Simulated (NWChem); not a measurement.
## Correlation energy of cyclopentadiene (C$_{5}$H$_{6}$)

```
C
H 1 1.1074
H 1 1.1074 2 105.55
C 1 1.5048 2 112.02 3 -122.16
C 4 1.3529 1 109.05 2 -120.80
H 4 1.0910 5 126.77 1 180.00
H 5 1.0919 4 126.18 6 0.00
C 5 1.4700 7 124.58 4 180.00
C 8 1.3529 5 109.25 7 180.00
H 9 1.0910 8 126.77 5 180.00
H 8 1.0919 9 126.18 10 0.00
```
Charge 0, spin multiplicity 1.

Program: NWChem. The geometry was optimised at B3LYP/def2-SVP, a minimum by its harmonic frequencies. It is one conformer; others weren't searched.

Basis set: cc-pVDZ. Each correlation energy counts from its own Hartree-Fock reference.

```json
[
 {"method": "RI-MP2", "correlation energy (mHa)": "-665.2"},
 {"method": "MP2", "correlation energy (mHa)": "-665.4"},
 {"method": "SCS-MP2", "correlation energy (mHa)": "-654.1"},
 {"method": "CCSD", "correlation energy (mHa)": "-709.4"},
 {"method": "CR-CCSD[T]", "correlation energy (mHa)": "-729.8"},
 {"method": "CR-CCSD(T)", "correlation energy (mHa)": "-729.3"}
]
```

The values span 75.6 mHa, from CR-CCSD[T] (lowest) to SCS-MP2 (highest). 

The correlated methods keep 5 core orbitals frozen. Coupled-cluster values serve here as a point of comparison, not as the truth.
